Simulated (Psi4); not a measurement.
**CH6O3Sn (SMILES C[Sn](O)(O)O): B3LYP/def2-SVP (core potential)**

What is the vertical ionisation energy of CH6O3Sn at B3LYP/def2-SVP (core potential)? 

The results are computed with Psi4 1.11.

1 further run of the same task is left out (set aside as unsound or not needed). Runs told in other sessions of the task aren't counted.

### 1 The system as given

CH6O3Sn: 11 atoms, total charge 0, spin state singlet. SMILES: `C[Sn](O)(O)O`. Geometry: relaxed at PBE0-D4/def2-TZVP. This is one conformer, not always the lowest.

Bond lengths: C1–Sn2 2.109 Å, Sn2–O3 1.959 Å, Sn2–O4 1.959 Å, Sn2–O5 1.959 Å, C1–H6 1.089 Å, C1–H7 1.089 Å, C1–H8 1.089 Å, O3–H9 0.961 Å, O4–H10 0.961 Å, O5–H11 0.961 Å. Some angles: C1–Sn2–O3 112.6°, C1–Sn2–O4 112.6°, C1–Sn2–O5 112.6°, O3–Sn2–O4 106.2°, O3–Sn2–O5 106.2°, O4–Sn2–O5 106.2°, Sn2–C1–H6 109.0°, Sn2–C1–H7 109.1°, Sn2–C1–H8 109.0°, Sn2–O3–H9 111.8°.

### 2 A single-point energy at B3LYP/def2-SVP (core potential)

input.inp

```
memory 2.2 GB

molecule {
  0 1
  C
  Sn 1 r2
  O 2 r3 1 a3
  O 2 r4 3 a4 1 d4
  O 2 r5 4 a5 3 d5
  H 1 r6 2 a6 4 d6
  H 1 r7 6 a7 2 d7
  H 1 r8 6 a8 7 d8
  H 3 r9 2 a9 4 d9
  H 4 r10 2 a10 3 d10
  H 5 r11 2 a11 4 d11

  r2 = 2.108701
  r3 = 1.959427
  a3 = 112.55584
  r4 = 1.95942
  a4 = 106.2045
  d4 = 123.62201
  r5 = 1.959434
  a5 = 106.1926
  d5 = -112.7706
  r6 = 1.089022
  a6 = 109.04931
  d6 = -32.86773
  r7 = 1.08903
  a7 = 109.89108
  d7 = -119.48331
  r8 = 1.089035
  a8 = 109.88951
  d8 = -121.04142
  r9 = 0.960904
  a9 = 111.82647
  d9 = -6.31833
  r10 = 0.960906
  a10 = 111.81589
  d10 = 106.52736
  r11 = 0.960908
  a11 = 111.82382
  d11 = 106.52137
  symmetry c1
  no_reorient
  no_com
}

set {
  basis def2-SVP
  puream true
  e_convergence 1e-09
  d_convergence 1e-08
  scf_type pk
  dft_radial_points 99
  dft_spherical_points 590
}

energy_value, wavefunction = energy("b3lyp", return_wfn=True)
oeprop(wavefunction, "QUADRUPOLE", "MAYER_INDICES", "LOWDIN_CHARGES")
```

The run is started by

```bash
psi4 -n 1 input.inp input.out
```

input.out, shortened:

```text
[...]
    !!!  WARNING: ECP capability is in beta. Please check occupations closely.  !!!
[...]
  Running in c1 symmetry.
[...]
  Nuclear repulsion =  302.222059264142729
[...]
  Multiplicity = 1
[...]
  Nalpha       = 29
  Nbeta        = 29
[...]
    Number of basis functions: 112
[...]
   @RKS iter   1:  -480.88299247646478   -1.40730e+00   1.16273e-02 DIIS/ADIIS
[...]
   @RKS iter  11:  -481.58502137810456   -1.98952e-12   2.70021e-09 DIIS
[...]
    Orbital Energies [Eh]
    ---------------------
    Doubly Occupied:
       1A    -19.117068     2A    -19.117043     3A    -19.117040
       4A    -10.203887     5A     -5.113849     6A     -3.456698
       7A     -3.456698     8A     -3.454044     9A     -1.061095
      10A     -1.061092    11A     -1.045365    12A     -1.038851
      13A     -1.038850    14A     -0.956231    15A     -0.922539
      16A     -0.922536    17A     -0.703703    18A     -0.525824
      19A     -0.466255    20A     -0.466241    21A     -0.423339
      22A     -0.423332    23A     -0.380121    24A     -0.349592
      25A     -0.326545    26A     -0.326525    27A     -0.293591
      28A     -0.293582    29A     -0.285914
[...]
  @RKS Final Energy:  -481.58502137810456
   => Energetics <=
    Nuclear Repulsion Energy =            302.2220592641427288
    One-Electron Energy =               -1345.0638543738618864
    Two-Electron Energy =                 603.1315101239025580
    DFT Exchange-Correlation Energy =     -41.8747363922879146
    Empirical Dispersion Energy =           0.0000000000000000
    VV10 Nonlocal Energy =                  0.0000000000000000
    Total Energy =                       -481.5850213781045568
[...]
 Multipole Moments:
 ------------------------------------------------------------------------------------
     Multipole            Electronic (a.u.)      Nuclear  (a.u.)        Total (a.u.)
 ------------------------------------------------------------------------------------
 L = 1.  Multiply by 2.5417464519 to convert [e a0] to [Debye]
 Dipole X            :         -0.0014978            0.0020151            0.0005173
 Dipole Y            :          0.0024091           -0.0023204            0.0000887
 Dipole Z            :          0.1874264           -0.2250569           -0.0376305
 Magnitude           :                                                    0.0376342
 L = 2.  Multiply by 1.3450342976 to convert [e a0^2] to [Debye ang]
 Quadrupole XX       :       -206.4492131          168.1934712          -38.2557419
 Quadrupole XY       :         -0.0009394           -0.0006808           -0.0016202
[...]
```

Wall time 19 s (1 thread of Intel Xeon 6975P-C (Granite Rapids), shared host); peak memory 0.88 GiB.

### 3 The doublet cation: energy and gradient at UB3LYP/def2-SVP (core potential)

ch6o3sn_ase.py

```python
import numpy as np
from ase.calculators.psi4 import Psi4
from ase import Atoms

a = Atoms(['C', 'Sn', 'O', 'O', 'O', 'H', 'H', 'H', 'H', 'H', 'H'], positions=[
    [-1.634780, 0.821450, 0.161210],
    [0.242220, -0.121540, -0.023890],
    [0.658370, -1.274060, 1.505120],
    [1.718000, 1.160190, -0.160160],
    [0.358560, -1.259930, -1.614460],
    [-1.512400, 1.751180, 0.714920],
    [-2.026840, 1.031120, -0.832930],
    [-2.314250, 0.158830, 0.695300],
    [1.532360, -1.093390, 1.861260],
    [2.293460, 0.964390, -0.904370],
    [0.685300, -2.138250, -1.402000],
])
calc = Psi4(atoms=a, method='b3lyp', basis='def2-SVP', memory='2200MB', num_threads=1, charge=1, multiplicity=2, label='calc', reference='uks')
calc.psi4.set_options({'puream': True, 'e_convergence': 1e-09, 'd_convergence': 1e-08, 'scf_type': 'pk', 'dft_radial_points': 99, 'dft_spherical_points': 590, 'maxiter': 100})
a.calc = calc

forces = a.get_forces()
print(f'energy: {a.get_potential_energy():.6f} eV')
print('forces / eV A^-1')
print(np.round(forces, 5))
```

The run is started by

```bash
python ch6o3sn_ase.py
```

calc.dat, shortened:

```text
[...]
    !!!  WARNING: ECP capability is in beta. Please check occupations closely.  !!!
[...]
  Running in c1 symmetry.
[...]
  Nuclear repulsion =  302.222051701947294
[...]
  Multiplicity = 2
[...]
  Nalpha       = 29
  Nbeta        = 28
[...]
    Number of basis functions: 112
[...]
   @UKS iter   1:  -480.73019386634553   -1.25302e+00   9.46349e-03 ADIIS/DIIS
[...]
   @UKS iter  22:  -481.21613602105452   -2.84217e-12   6.09551e-09 DIIS
[...]
   @S^2 Observed:                7.602386726E-01
[...]
  @UKS Final Energy:  -481.21613602105452
   => Energetics <=
    Nuclear Repulsion Energy =            302.2220517019472936
    One-Electron Energy =               -1331.5765422816427872
    Two-Electron Energy =                 589.6999705216589973
    DFT Exchange-Correlation Energy =     -41.5616159630179851
    Empirical Dispersion Energy =           0.0000000000000000
    VV10 Nonlocal Energy =                  0.0000000000000000
    Total Energy =                       -481.2161360210544672
  UHF NO Occupations:
  HONO-2 :   27  A 1.9984469
  HONO-1 :   28  A 1.9982876
[...]
  -Total Gradient:
     Atom            X                  Y                   Z
    ------   -----------------  -----------------  -----------------
       1        0.023895961730    -0.011998654750    -0.002353005000
       2        0.009139716618    -0.004593485347    -0.000901384975
       3        0.007577517974     0.010008830849    -0.004788891459
       4       -0.002854564289    -0.009942083476    -0.008609483094
       5        0.002402078039    -0.003650164120     0.012696067667
       6       -0.007491794254    -0.005379514804    -0.004429126570
       7       -0.002736260686     0.001303673997     0.009767417463
       8       -0.000126141406     0.009268684829    -0.004318422466
       9       -0.013653380414     0.000006998601    -0.011087940568
      10       -0.012398096355    -0.002091519036     0.012303172222
      11       -0.003797298827     0.017082412361     0.001733507776
[...]
```

The script printed:

```text
energy: -13094.558038 eV
forces / eV A^-1
[[-1.22878e+00  6.17000e-01  1.21000e-01]
 [-4.69980e-01  2.36210e-01  4.63500e-02]
 [-3.89650e-01 -5.14670e-01  2.46250e-01]
 [ 1.46790e-01  5.11240e-01  4.42720e-01]
 [-1.23520e-01  1.87700e-01 -6.52860e-01]
 [ 3.85240e-01  2.76630e-01  2.27750e-01]
 [ 1.40700e-01 -6.70400e-02 -5.02260e-01]
 [ 6.49000e-03 -4.76610e-01  2.22060e-01]
 [ 7.02090e-01 -3.60000e-04  5.70160e-01]
 [ 6.37540e-01  1.07550e-01 -6.32650e-01]
 [ 1.95260e-01 -8.78410e-01 -8.91400e-02]]
```

Wall time 54 s (1 thread of Intel Xeon 6975P-C (Granite Rapids), shared host); peak memory 0.89 GiB.

### 4 Summary of results

Level: B3LYP/def2-SVP (core potential).

| quantity | value |
| --- | --- |
| singlet CH6O3Sn: total energy | -481.58502 Eh |
| singlet CH6O3Sn: dipole moment | 0.10 D |
| singlet CH6O3Sn: HOMO energy | -7.78 eV |
| singlet CH6O3Sn: LUMO energy | -0.69 eV |
| singlet CH6O3Sn: HOMO–LUMO gap | 7.09 eV |
| doublet cation: total energy | -481.21614 Eh |
| doublet cation: HOMO energy (highest over α and β) | -13.81 eV |
| doublet cation: LUMO energy (lowest over α and β) | -12.30 eV |
| doublet cation: ⟨S²⟩ | 0.760 |
| doublet cation: largest force on an atom | 1.380 eV/Å |
| vertical ionisation energy (to the doublet cation) | 10.038 eV |

**Reading.** Removing an electron at fixed nuclei costs 10.04 eV (231 kcal/mol). −ε(HOMO) before ionisation, 7.78 eV, is 2.26 eV below this ionisation energy. 
